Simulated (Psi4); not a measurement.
# wB97X-V/def2-SVPD run of SiHF3 (SMILES F[SiH](F)F)

What is the vertical ionisation energy of SiHF3 at wB97X-V/def2-SVPD? 

The calculation is run with Psi4 1.11.

## Step 1: The molecule

SiHF3: 5 atoms, total charge 0, spin state singlet. SMILES: `F[SiH](F)F`. The coordinates come from a PBE0-D4/def2-TZVP relaxation.

Bond lengths: F1–Si2 1.573 Å, Si2–F3 1.573 Å, Si2–F4 1.573 Å, Si2–H5 1.461 Å. Angles: F1–Si2–F3 108.3°, F1–Si2–F4 108.3°, F3–Si2–F4 108.3°, F1–Si2–H5 110.7°, F3–Si2–H5 110.7°, F4–Si2–H5 110.7°.

## Step 2: The energy at wB97X-V/def2-SVPD

f3hsi.xyz

```xyz
5
F3HSi
F     -0.447100    -0.082200     1.491300
Si     0.040700     0.001700    -0.001800
F     -0.597100     1.281400    -0.657200
F     -0.495900    -1.263300    -0.767200
H      1.499400     0.062400    -0.065100
```

run.py

```python
import numpy as np
from ase.calculators.psi4 import Psi4
from ase.io import read

mol = read('f3hsi.xyz')
calc = Psi4(atoms=mol, method='wb97x-v', basis='def2-SVPD', memory='1600MB', num_threads=1, charge=0, multiplicity=1, label='calc')
calc.psi4.set_options({'puream': True, 'e_convergence': 1e-09, 'd_convergence': 1e-08, 'scf_type': 'pk', 'dft_radial_points': 99, 'dft_spherical_points': 590})
mol.calc = calc

print(f'energy: {mol.get_potential_energy():.6f} eV')
```

Launch:

```bash
$ python run.py
```

calc.dat (excerpt; [...] marks lines left out):

```text
[...]
  Running in c1 symmetry.
[...]
  Nuclear repulsion =  188.407850402666924
[...]
  Multiplicity = 1
[...]
  Nalpha       = 21
  Nbeta        = 21
[...]
    Number of basis functions: 101
[...]
   @RKS iter   1:  -589.24767935541593   -4.95315e-01   5.60739e-03 DIIS/ADIIS
[...]
   @RKS iter  10:  -589.35441561532150   -1.93268e-12   1.77584e-09 DIIS
[...]
    Orbital Energies [Eh]
    ---------------------
    Doubly Occupied:
       1A    -66.274064     2A    -24.801534     3A    -24.801490
       4A    -24.801475     5A     -5.519014     6A     -3.874891
       7A     -3.874890     8A     -3.870632     9A     -1.360813
      10A     -1.329749    11A     -1.329719    12A     -0.729013
      13A     -0.651530    14A     -0.651520    15A     -0.639840
      16A     -0.597331    17A     -0.597326    18A     -0.571430
      19A     -0.571413    20A     -0.554053    21A     -0.508902
[...]
  @RKS Final Energy:  -589.35441561532150
   => Energetics <=
    Nuclear Repulsion Energy =            188.4078504026669236
    One-Electron Energy =               -1193.5745118666966391
    Two-Electron Energy =                 454.2646445866607792
    DFT Exchange-Correlation Energy =     -38.6278256646592695
    Empirical Dispersion Energy =           0.0000000000000000
    VV10 Nonlocal Energy =                  0.1754269267067931
    Total Energy =                       -589.3544156153214999
[...]
 Multipole Moments:
 ------------------------------------------------------------------------------------
     Multipole            Electronic (a.u.)      Nuclear  (a.u.)        Total (a.u.)
 ------------------------------------------------------------------------------------
 L = 1.  Multiply by 2.5417464519 to convert [e a0] to [Debye]
 Dipole X            :         -1.7193477            2.2804039            0.5610561
 Dipole Y            :         -0.0715506            0.0949100            0.0233594
 Dipole Z            :          0.0744766           -0.0990473           -0.0245707
 Magnitude           :                                                    0.5620795
[...]
```

On the terminal:

```text
energy: -16037.150508 eV
```

It took 40 s on 1 thread of Intel Xeon 6975P-C (Granite Rapids), shared host; peak memory 0.76 GiB.

## Step 3: The doublet cation

f3hsi.xyz is that of step 2.

calc.py

```python
import psi4

psi4.set_memory('1600 MB')
psi4.set_num_threads(1)
psi4.set_output_file('psi4.out', False)

with open('f3hsi.xyz') as f:
    atoms = ''.join(f.readlines()[2:])
molecule = psi4.geometry('1 2\n' + atoms + 'symmetry c1\nno_reorient\nno_com')

options = {'basis': 'def2-SVPD', 'reference': 'uks', 'puream': True, 'e_convergence': 1e-09, 'd_convergence': 1e-08, 'scf_type': 'pk', 'dft_radial_points': 99, 'dft_spherical_points': 590, 'maxiter': 200}
psi4.set_options(options)

energy_value, wavefunction = psi4.energy("WB97X-V", return_wfn=True)
print(f'total energy {energy_value:.8f} hartree = {energy_value * 27.211386:.5f} eV')
```

Launch:

```bash
$ python calc.py
```

psi4.out (excerpt; [...] marks lines left out):

```text
[...]
  Running in c1 symmetry.
[...]
  Nuclear repulsion =  188.407850402666924
[...]
  Multiplicity = 2
[...]
  Nalpha       = 21
  Nbeta        = 20
[...]
    Number of basis functions: 101
[...]
   @UKS iter   1:  -588.69341296203254    5.89510e-02   5.35513e-03 ADIIS/DIIS
[...]
   @UKS iter  13:  -588.82451871760668   -8.75389e-12   6.73905e-09 DIIS
[...]
   @S^2 Observed:                7.582085046E-01
[...]
    Orbital Energies [Eh]
    ---------------------
    Alpha Occupied:
       1A    -66.588519     2A    -25.087031     3A    -25.086985
       4A    -25.086977     5A     -5.832812     6A     -4.189069
       7A     -4.186688     8A     -4.186688     9A     -1.637783
      10A     -1.606583    11A     -1.606567    12A     -1.036515
      13A     -0.940959    14A     -0.922962    15A     -0.922958
      16A     -0.868639    17A     -0.868635    18A     -0.854564
      19A     -0.841862    20A     -0.841856    21A     -0.820838
    Alpha Virtual:
      22A     -0.155435    23A     -0.155427    24A     -0.141512
      25A     -0.103393    26A     -0.024238    27A      0.015128
[...]
  @UKS Final Energy:  -588.82451871760668
   => Energetics <=
    Nuclear Repulsion Energy =            188.4078504026669236
    One-Electron Energy =               -1181.5305942381100976
    Two-Electron Energy =                 442.5317425341442572
    DFT Exchange-Correlation Energy =     -38.4058489194969468
    Empirical Dispersion Energy =           0.0000000000000000
    VV10 Nonlocal Energy =                  0.1723315031891740
    Total Energy =                       -588.8245187176067930
[...]
 Multipole Moments:
 ------------------------------------------------------------------------------------
     Multipole            Electronic (a.u.)      Nuclear  (a.u.)        Total (a.u.)
 ------------------------------------------------------------------------------------
 L = 1.  Multiply by 2.5417464519 to convert [e a0] to [Debye]
 Dipole X            :         23.4924574          -22.2830836            1.2093739
 Dipole Y            :          0.9776011           -0.9272886            0.0503125
 Dipole Z            :         -1.0197240            0.9671618           -0.0525622
 Magnitude           :                                                    1.2115607
[...]
```

The script printed:

```text
total energy -588.82451872 hartree = -16022.73127 eV
```

Run time: 56 s. Hardware: 1 thread of Intel Xeon 6975P-C (Granite Rapids), shared host; peak memory 0.76 GiB.

## Step 4: Results

Level: wB97X-V/def2-SVPD.

| quantity | value |
| --- | --- |
| singlet SiHF3: total energy | -589.35442 Eh |
| singlet SiHF3: dipole moment | 1.43 D |
| singlet SiHF3: HOMO energy | -13.85 eV |
| singlet SiHF3: LUMO energy | 2.12 eV |
| singlet SiHF3: HOMO–LUMO gap | 15.97 eV |
| doublet cation: total energy | -588.82452 Eh |
| doublet cation: HOMO energy (highest over α and β) | -22.18 eV |
| doublet cation: LUMO energy (lowest over α and β) | -14.93 eV |
| doublet cation: ⟨S²⟩ | 0.758 |
| vertical ionisation energy (to the doublet cation) | 14.419 eV |

**Reading.** The vertical ionisation energy comes to 14.42 eV (333 kcal/mol). The negative HOMO energy of the first species, 13.85 eV, lies 0.57 eV below that difference.
